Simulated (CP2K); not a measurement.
**PM3 run of CH3BClNO (SMILES [H]/N=C\B(O)Cl)**

Aim: the vertical ionisation energy of CH3BClNO at PM3, from 2 runs. 

The calculation is run with CP2K 2026.2.

4 further runs of the same task are left out: 1 that didn't finish, 3 set aside as unsound or not needed.

## 1. The molecule

The species is CH3BClNO (8 atoms), meant as a singlet with charge 0. As SMILES, `[H]/N=C\B(O)Cl`. The coordinates come from a PBE0-D4/def2-TZVP relaxation. This is one conformer, not always the lowest.

Bond lengths: N1–C2 1.270 Å, C2–B3 1.571 Å, B3–O4 1.342 Å, B3–Cl5 1.771 Å, N1–H6 1.025 Å, C2–H7 1.096 Å, O4–H8 0.962 Å. Angles: N1–C2–B3 126.2°, C2–B3–O4 119.1°, C2–B3–Cl5 119.9°, O4–B3–Cl5 121.0°, N1–C2–H7 116.5°, B3–C2–H7 117.2°, C2–N1–H6 110.1°, B3–O4–H8 114.5°.

## 2. Energy and gradient at PM3

mol.inp

```
&GLOBAL
  PROJECT_NAME mol
  RUN_TYPE ENERGY_FORCE
  PRINT_LEVEL MEDIUM
&END GLOBAL

&FORCE_EVAL
  METHOD QUICKSTEP
  &DFT
    # Quickstep
    &QS
      METHOD PM3
      EPS_DEFAULT 1.0E-10
      &SE
        &COULOMB
          CUTOFF [angstrom] 50
          RC_RANGE [angstrom] 0
        &END COULOMB
        &EXCHANGE
          CUTOFF [angstrom] 50
          RC_RANGE [angstrom] 0
        &END EXCHANGE
      &END SE
    &END QS
    # isolated system
    &POISSON
      PERIODIC NONE
      POISSON_SOLVER ANALYTIC
    &END POISSON
    &SCF
      SCF_GUESS ATOMIC
      EPS_SCF 1.0E-07
      MAX_SCF 80
      &DIAGONALIZATION
        ALGORITHM STANDARD
      &END DIAGONALIZATION
      &MIXING
        METHOD DIRECT_P_MIXING
        ALPHA 0.4
      &END MIXING
    &END SCF
    &PRINT
      &MOMENTS
        PERIODIC F
        REFERENCE COM
        MAX_MOMENT 1
      &END MOMENTS
      &MO ON
        ENERGIES T
        OCCUPATION_NUMBERS T
        NDIGITS 6
        &EACH
          QS_SCF 0
        &END EACH
        ADD_LAST NUMERIC
      &END MO
      &HIRSHFELD OFF
      &END HIRSHFELD
    &END PRINT
  &END DFT
  # structure
  &SUBSYS
    &CELL
      ABC 11.2 14.4 13.7
      PERIODIC NONE
    &END CELL
    &COORD
      N     -0.428500     1.745600     0.743700
      C     -0.322700     0.482100     0.812400
      B      0.172300    -0.471900    -0.334000
      O      0.230100    -1.793200    -0.105500
      Cl     0.644400     0.203500    -1.901500
      H     -0.141000     2.072800    -0.183700
      H     -0.604600     0.018200     1.764400
      H      0.542100    -2.314100    -0.851700
    &END COORD
    &TOPOLOGY
      &CENTER_COORDINATES
      &END CENTER_COORDINATES
    &END TOPOLOGY
  &END SUBSYS
  # extra output
  &PRINT
    &FORCES ON
    &END FORCES
  &END PRINT
&END FORCE_EVAL
```

Started as:

```bash
$ OMP_NUM_THREADS=1 cp2k.psmp -i mol.inp -o mol.out
```

The log of the run, shortened:

```text
CP2K| version string:                                       CP2K version 2026.2
[...]
 GLOBAL| Method name                                                        CP2K
[...]
 GLOBAL| Run type                                                   ENERGY_FORCE
[...]
                             - Atoms:                                          8
[...]
                             - Spherical basis functions:                     23
[...]
 Number of electrons:                                                         28
[...]
     1 P_Mix/Diag. 0.40E+00    0.0     0.88494223       -30.6765621024 -3.07E+01
[...]
    21 DIIS/Diag.  0.29E-07    0.0     0.00000008       -36.6737820129 -6.39E-14
  *** SCF run converged in    21 steps ***
  Core-core repulsion energy [eV]:                           1810.54397551014335
  Core Hamiltonian energy [eV]:                             -1569.16963963573062
  Two-electron integral energy [eV]:                        -2478.63739139911286
  Electronic energy [eV]:                                   -2808.48833533528659
  Total energy [eV]:                                         -997.94435982514369
  Atomic reference energy [eV]:                               993.52370295849062
  Heat of formation [kcal/mol]:                              -101.94277719877378
[...]
 SE_DIPOLE| Moment [Debye]         -0.37342412       2.33986544       0.38035270
 SE_DIPOLE| Derivative [a.u.]       0.00000000       0.00000000       0.00000000
 ENERGY| Total FORCE_EVAL ( QS ) energy [hartree]            -36.673782012916632
 FORCES| Atomic forces [hartree/bohr]
 FORCES|   Atom     x               y               z               |f|
 FORCES|      1  1.02286698E-02  1.40113926E-02 -3.37226689E-02   3.79231223E-02
 FORCES|      2 -3.19201335E-05 -2.17350809E-02  6.59285766E-03   2.27130036E-02
 FORCES|      3  7.45739447E-03  4.78558316E-03 -2.30012857E-02   2.46490098E-02
 FORCES|      4  1.71166914E-03 -5.39009184E-03 -3.33315182E-03   6.56451083E-03
 FORCES|      5 -6.47193799E-03 -8.75424561E-03  2.13374993E-02   2.39543665E-02
 FORCES|      6 -8.33991153E-03  2.46510901E-03  2.33621402E-02   2.49283068E-02
 FORCES|      7 -3.20834858E-05 -5.06829344E-04  2.23942855E-04   5.55027690E-04
 FORCES|      8 -4.52188026E-03  1.51241629E-02  8.54066653E-03   1.79479996E-02
 FORCES| Sum    -3.46944695E-17  1.65145675E-15  3.33066907E-16
 FORCES| Total atomic force                                       1.68506577E-15
[...]
```

Wall time 0.44 s (1 thread of Arm Neoverse N1, shared host); peak memory 0.13 GiB.

## 3. The doublet cation

mol.inp

```
&global
 project_name mol
 run_type ENERGY_FORCE
 print_level MEDIUM
&end
&force_eval
 method QS
 &dft
  charge 1
  multiplicity 2
  uks T
  &qs
   method PM3
   eps_default 1.0E-10
   &se
    &coulomb
     cutoff [angstrom] 50
     rc_range [angstrom] 0
    &end
    &exchange
     cutoff [angstrom] 50
     rc_range [angstrom] 0
    &end
   &end
  &end
  &poisson
   periodic NONE
   poisson_solver ANALYTIC
  &end
  &scf
   scf_guess ATOMIC
   eps_scf 1.0E-07
   max_scf 150
   &diagonalization
    algorithm STANDARD
   &end
   &mixing
    method DIRECT_P_MIXING
    alpha 0.4
   &end
  &end
  &print
   &moments
    periodic F
    reference COM
    max_moment 1
   &end
   &mo ON
    energies T
    occupation_numbers T
    ndigits 6
    &each
     qs_scf 0
    &end
    add_last NUMERIC
   &end
   &hirshfeld OFF
   &end
  &end
 &end
 &subsys
  &cell
   abc [angstrom] 11.2 14.4 13.7
   periodic NONE
  &end
  &coord
   N     -0.428500     1.745600     0.743700
   C     -0.322700     0.482100     0.812400
   B      0.172300    -0.471900    -0.334000
   O      0.230100    -1.793200    -0.105500
   Cl     0.644400     0.203500    -1.901500
   H     -0.141000     2.072800    -0.183700
   H     -0.604600     0.018200     1.764400
   H      0.542100    -2.314100    -0.851700
  &end
  &topology
   &center_coordinates
   &end
  &end
 &end
 &print
  &forces ON
  &end
 &end
&end
```

Started as:

```bash
$ OMP_NUM_THREADS=1 cp2k.psmp -i mol.inp > mol.out 2>&1
```

The log of the run, shortened:

```text
CP2K| version string:                                       CP2K version 2026.2
[...]
 GLOBAL| Method name                                                        CP2K
[...]
 GLOBAL| Run type                                                   ENERGY_FORCE
[...]
                             - Atoms:                                          8
[...]
                             - Spherical basis functions:                     23
[...]
 Number of electrons:                                                         14
[...]
     1 P_Mix/Diag. 0.40E+00    0.0     0.47031931       -30.1747671469 -3.02E+01
[...]
    30 DIIS/Diag.  0.47E-07    0.0     0.00000006       -36.3210615247 -7.11E-14
  *** SCF run converged in    30 steps ***
  Core-core repulsion energy [eV]:                           1810.54397551014335
  Core Hamiltonian energy [eV]:                             -1530.04410646465362
  Two-electron integral energy [eV]:                        -2537.69243254523735
  Electronic energy [eV]:                                   -2798.89032273727253
  Total energy [eV]:                                         -988.34634722712917
  Atomic reference energy [eV]:                               993.52370295849062
  Heat of formation [kcal/mol]:                               119.39266894527721
[...]
 ENERGY| Total FORCE_EVAL ( QS ) energy [hartree]            -36.321061524733857
 FORCES| Atomic forces [hartree/bohr]
 FORCES|   Atom     x               y               z               |f|
 FORCES|      1  2.77729585E-02 -5.52006151E-02 -6.38845478E-02   8.88801473E-02
 FORCES|      2 -1.84656694E-02  4.59899176E-02  3.97601775E-02   6.35368018E-02
 FORCES|      3  1.75503515E-02 -2.72176354E-02 -4.26248429E-02   5.35321562E-02
 FORCES|      4  1.37099531E-03  1.59389768E-02 -8.72973356E-03   1.82246771E-02
 FORCES|      5 -9.32718874E-03 -8.77332934E-03  2.96040863E-02   3.22547622E-02
 FORCES|      6 -1.35988408E-02  2.94534077E-02  3.05471107E-02   4.45595968E-02
 FORCES|      7 -1.22425850E-03 -8.97073436E-03  6.17063428E-03   1.09567153E-02
 FORCES|      8 -4.07834784E-03  8.78001217E-03  9.15711548E-03   1.33257007E-02
 FORCES| Sum     2.42861287E-17  1.02695630E-15 -1.38777878E-16
 FORCES| Total atomic force                                       1.03657530E-15
[...]
```

Run time: 0.5 s. Hardware: 1 thread of Arm Neoverse N1, shared host; peak memory 0.13 GiB.

## 4. Outcome

At PM3:

| quantity | value |
| --- | --- |
| singlet CH3BClNO: total energy | -36.67378 Eh |
| singlet CH3BClNO: dipole moment | 2.40 D |
| singlet CH3BClNO: HOMO energy | -10.10 eV |
| singlet CH3BClNO: heat of formation at this unrelaxed shape | -101.9 kcal/mol |
| singlet CH3BClNO: largest force on an atom | 1.950 eV/Å |
| doublet cation: total energy | -36.32106 Eh |
| doublet cation: HOMO energy (highest over α and β) | -15.89 eV |
| doublet cation: heat of formation at this unrelaxed shape | 119.4 kcal/mol |
| doublet cation: largest force on an atom | 4.570 eV/Å |
| vertical ionisation energy (to the doublet cation) | 9.598 eV |

In words: The vertical ionisation energy comes to 9.60 eV (926 kJ/mol). The largest force (singlet CH3BClNO) is 1.95 eV/Å: the shape isn't a stationary point for this species at this level.
